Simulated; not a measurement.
**CH4AlNO: atomisation energy**

Wanted for CH4AlNO: an atomisation energy. SMILES: N[CH]1[O][AlH]1.

Program: an electronic-structure code through its Python package. Level of theory: CAM-B3LYP/cc-pVDZ. These are calculated values, not measurements.

**1. Starting point**

Bond lengths: N1–C2 1.387 Å, C2–O3 1.395 Å, C2–Al4 1.877 Å, O3–Al4 1.808 Å, N1–H5 1.086 Å, N1–H6 1.072 Å, C2–H7 1.139 Å, Al4–H8 1.594 Å. Angles: N1–C2–O3 109.7°, N1–C2–Al4 116.8°, N1–C2–H7 116.1°, O3–C2–Al4 65.2°, O3–C2–H7 112.7°, Al4–C2–H7 123.6°, C2–N1–H5 109.7°, C2–N1–H6 112.0°, H5–N1–H6 103.9°, C2–O3–Al4 70.4°, C2–Al4–O3 44.4°, C2–Al4–H8 138.0°, O3–Al4–H8 157.9°.

No structure file is read: the coordinates are typed or built in the script.

**2. Script**

File run_tae.py:

```python
"""Atomisation energy of CH4AlNO at the given geometry."""

from collections import Counter

import dft as az


def energy_of(molecule, charge=0, unpaired=0):
    calc = (
        molecule.calculation()
        .basis(gaussian="cc-pVDZ")
        .functional("cam_b3lyp")
    )
    if charge:
        calc = calc.charge(charge)
    if unpaired:
        calc = calc.spin("collinear", total=unpaired)
    return calc.run(threads=1, backend="cpu").report["free_energy_ev"]


def main() -> None:
    geometry_ang = [
        ("N", (-0.5222, 1.139, -0.0423)),
        ("C", (0.3786, 0.0923, 0.0882)),
        ("O", (0.2886, -0.4469, 1.3716)),
        ("Al", (-0.3424, -1.6387, 0.1676)),
        ("H", (-0.6355, 1.3948, -1.0917)),
        ("H", (-0.1556, 2.0413, 0.405)),
        ("H", (1.4528, 0.3138, -0.2207)),
        ("H", (-0.3721, -2.9527, -0.7336)),
    ]
    mol = az.Crystal.molecule()
    for symbol, xyz in geometry_ang:
        mol = mol.atom(symbol, xyz)

    # unpaired electrons of the ground-state atoms
    unpaired = {"N": 3, "C": 2, "O": 2, "Al": 1, "H": 1}
    counts = Counter(site.symbol for site in mol.cartesian_sites)
    atom_energy = {s: energy_of(az.Crystal.molecule().atom(s, (0, 0, 0)), 0, unpaired[s]) for s in counts}
    whole = energy_of(mol, 0, 0)
    for s, e in atom_energy.items():
        print(f"{s:2s} x{counts[s]}  {e:14.5f} eV")
    print(f"CH4AlNO: {whole:.5f} eV")
    split = sum(counts[s] * e for s, e in atom_energy.items()) - whole
    print(f"atomisation energy (no zero-point term): {split:.3f} eV, {split / sum(counts.values()):.3f} eV an atom")


if __name__ == "__main__":
    main()
```

**3. What the engine is handed**

The package turns the script's settings into the engine's input (first run):

```yaml
crystal:
  periodic: [false, false, false]
  atoms:
    - { symbol: "N", position_ang: [0.0, 0.0, 0.0] }
basis:
  gaussian:
    orbitals: cc-pVDZ
hamiltonian:
  xc: cam_b3lyp
magnetization:
  spin_polarized: true
  initial_magnetization: 3.0
```

**4. Launch**

Started as:

```bash
> python run_tae.py
```

What it wrote:

```text
N  x1     -1484.85634 eV
C  x1     -1029.38945 eV
O  x1     -2042.07574 eV
Al x1     -6595.03302 eV
H  x4       -13.54839 eV
CH4AlNO: -11232.06748 eV
atomisation energy (no zero-point term): 26.519 eV, 3.315 eV an atom
```

Run time: 4.3 s. Hardware: 1 thread of Arm Neoverse V1, shared host; peak memory 0.21 GiB.

**5. Inputs of later runs**

The engine's inputs for some of the other runs:

Run 4, against run 1:

```diff
@@ -4 +4 @@
-    - { symbol: "N", position_ang: [0.0, 0.0, 0.0] }
+    - { symbol: Al, position_ang: [0.0, 0.0, 0.0] }
@@ -12 +12 @@
-  initial_magnetization: 3.0
+  initial_magnetization: 1.0
```

Run 5, against run 1:

```diff
@@ -4 +4 @@
-    - { symbol: "N", position_ang: [0.0, 0.0, 0.0] }
+    - { symbol: H, position_ang: [0.0, 0.0, 0.0] }
@@ -12 +12 @@
-  initial_magnetization: 3.0
+  initial_magnetization: 1.0
```

Run 6, against run 1:

```diff
@@ -4 +4,8 @@
-    - { symbol: "N", position_ang: [0.0, 0.0, 0.0] }
+    - { symbol: "N", position_ang: [-0.5222, 1.139, -0.0423] }
+    - { symbol: C, position_ang: [0.3786, 0.0923, 0.0882] }
+    - { symbol: O, position_ang: [0.2886, -0.4469, 1.3716] }
+    - { symbol: Al, position_ang: [-0.3424, -1.6387, 0.1676] }
+    - { symbol: H, position_ang: [-0.6355, 1.3948, -1.0917] }
+    - { symbol: H, position_ang: [-0.1556, 2.0413, 0.405] }
+    - { symbol: H, position_ang: [1.4528, 0.3138, -0.2207] }
+    - { symbol: H, position_ang: [-0.3721, -2.9527, -0.7336] }
@@ -10,3 +16,0 @@
-magnetization:
-  spin_polarized: true
-  initial_magnetization: 3.0
```

**6. What each run gave**

From the records of these 6 runs:

```tsv
run	system	unpaired or total moment	energy (eV)	<S²>	SCF cycles	CPU time (s)
1	N	3	-1484.8563	3.75	10	0.17
2	C	2	-1029.3894	2.00	11	0.16
3	O	2	-2042.0757	2.00	11	0.16
4	Al	1	-6595.0330	0.75	13	0.3
5	H	1	-13.5484	0.75	8	0.08
6	CH4AlNO	not set	-11232.0675	0.00	23	3
```

Totals carry meaning only in balanced differences at one level of theory.

**7. Outcome**

| quantity | value |
| --- | --- |
| atomisation energy, no zero point | 26.519 eV |
| runs compared | 6 |

Zero-point motion and spin-orbit terms of the atoms are left out, and both would lower it. 26.519 eV from the electronic energies, without the zero-point term. Reading the output:
- The geometry is a force-field or estimated start, not a minimum of this method, and the basis set is short of its limit. All parts are taken at fixed geometry, without zero-point energy.
- For Al to Cl the sets with a tight d function, cc-pV(X+d)Z, are usual.
